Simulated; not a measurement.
# Sb2P3: structure types compared, part 2 of 4

Which of 2 starting structures gives the lowest energy for Sb2P3? Each is relaxed alike.

DFT PBE, scalar-relativistic, plane waves, PAW. Earlier steps stand in the parts before.

## (5) Why it ended so

The program refused the input before any cycle. The line that matters: «inconsistent input (hamiltonian.hubbard.sites[].l, hamiltonian.hubbard.sites[].shell): the file of P doesn't list 4f, and it can't be added: PBE doesn't bind the shell 4f of the free atom, whose level lies at +1.11 eV ...»

In the input, hamiltonian.hubbard.sites is [{species: P, l: f, u_eff: 30.0}]. U was placed on a shell that is absent, full or empty, where it has nothing to correct.

What to do: delete hamiltonian.hubbard.sites.

## (6) Candidate B: A-type sesquioxide type (P-3m1, No. 164)

Symmetry: P-3m1, No. 164, trigonal system. The conventional cell has a = 4.272 Å, b = 4.272 Å, c = 6.646 Å, α = 90.00°, β = 90.00°, γ = 120.00°. Sb (site symmetry 3m) has 7 P at 2.57 to 2.96 Å as nearest neighbours. Around P (site symmetry -3m) lie 6 Sb at 2.96 Å. Around P (site symmetry 3m) lie 4 Sb at 2.57 to 2.66 Å.

```cif
data_structure
_symmetry_space_group_name_H-M 'P 1'
_symmetry_Int_Tables_number 1
_cell_length_a 4.2719
_cell_length_b 4.2719
_cell_length_c 6.6464
_cell_angle_alpha 90.000
_cell_angle_beta 90.000
_cell_angle_gamma 120.000
_cell_volume 105.04
loop_
_atom_site_label
_atom_site_type_symbol
_atom_site_fract_x
_atom_site_fract_y
_atom_site_fract_z
_atom_site_occupancy
Sb1 Sb 0.33333 0.66667 0.24500 1
Sb2 Sb 0.66667 0.33333 0.75500 1
P1 P 0.00000 0.00000 0.00000 1
P2 P 0.33333 0.66667 0.64500 1
P3 P 0.66667 0.33333 0.35500 1
```

## (7) A first look at the start (candidate B)

Input file input.yaml:

```yaml
crystal:
  lattice:
    - [4.2719204596, 0.0, 0.0]
    - [-2.1359602298, 3.6995916409, 0.0]
    - [0.0, 0.0, 6.6464143191]
  atoms:
    - { symbol: Sb, position: [0.3333333333, 0.6666666667, 0.245] }
    - { symbol: Sb, position: [0.6666666667, 0.3333333333, 0.755] }
    - { symbol: P, position: [0.0, 0.0, 0.0] }
    - { symbol: P, position: [0.3333333333, 0.6666666667, 0.645] }
    - { symbol: P, position: [0.6666666667, 0.3333333333, 0.355] }
basis:
  ecutwfc: 420
kpoints:
  mp_grid: { grid: [6, 6, 4] }
hamiltonian:
  xc: pbe
scf:
  occupations: { method: gaussian, width: 0.1 }
  lower_state_search: "off"
output:
  forces: true
  stress: true
  eigenvalues: true
```

Command:

```bash
$ dft run input.yaml --threads 1 --pin off --max-ram 2560MiB --backend cpu --events-out ev --progress --plain --runs-dir out
```

Log, shortened:

```text
Warning: RAYON_NUM_THREADS=1 ignored (pool sized by the plan → 1); use --threads N
[...]
Pseudopotentials: kind: paw
Pseudopotential: Sb, paw, valence charge 15, recommended cutoff 420 eV (normal), Sb.paw
Pseudopotential: P, paw, valence charge 5, recommended cutoff 420 eV (normal), P.paw
Functional definition: PBE
[...]
Crystal: 5 atoms, lattice volume = 105.042 Å³
[...]
  atom   2  Sb    -0.00000000     0.00000000     1.48255998
  atom   3  P     -0.00000000     0.00000000     0.00000000
  atom   4  P     -0.00000000    -0.00000000    -0.30212646
  atom   5  P      0.00000000     0.00000000     0.30212646
[...]
--- Stress (GPa, compression-positive) ---
        9.857564       0.000000       0.000000
        0.000000       9.857564      -0.000000
        0.000000      -0.000000       6.519821
  P = ⅓ Tr σ = 8.7450 GPa (87.450 kbar)
--- Band table (eV; the first three rows and the last of 24) ---
[... band rows left out ...]
[...]
```

Run time: 3.8 s. Hardware: 1 thread of Intel Xeon at 2.80GHz (Skylake/Cascade Lake), shared host; peak memory 0.42 GiB.

Read-out: pressure 8.7 GPa, largest force 1.48 eV/Å, gap on this mesh none (metal). Stress or forces are large, so a loose relaxation on a coarse mesh comes first.

[end of part 2 of 4]
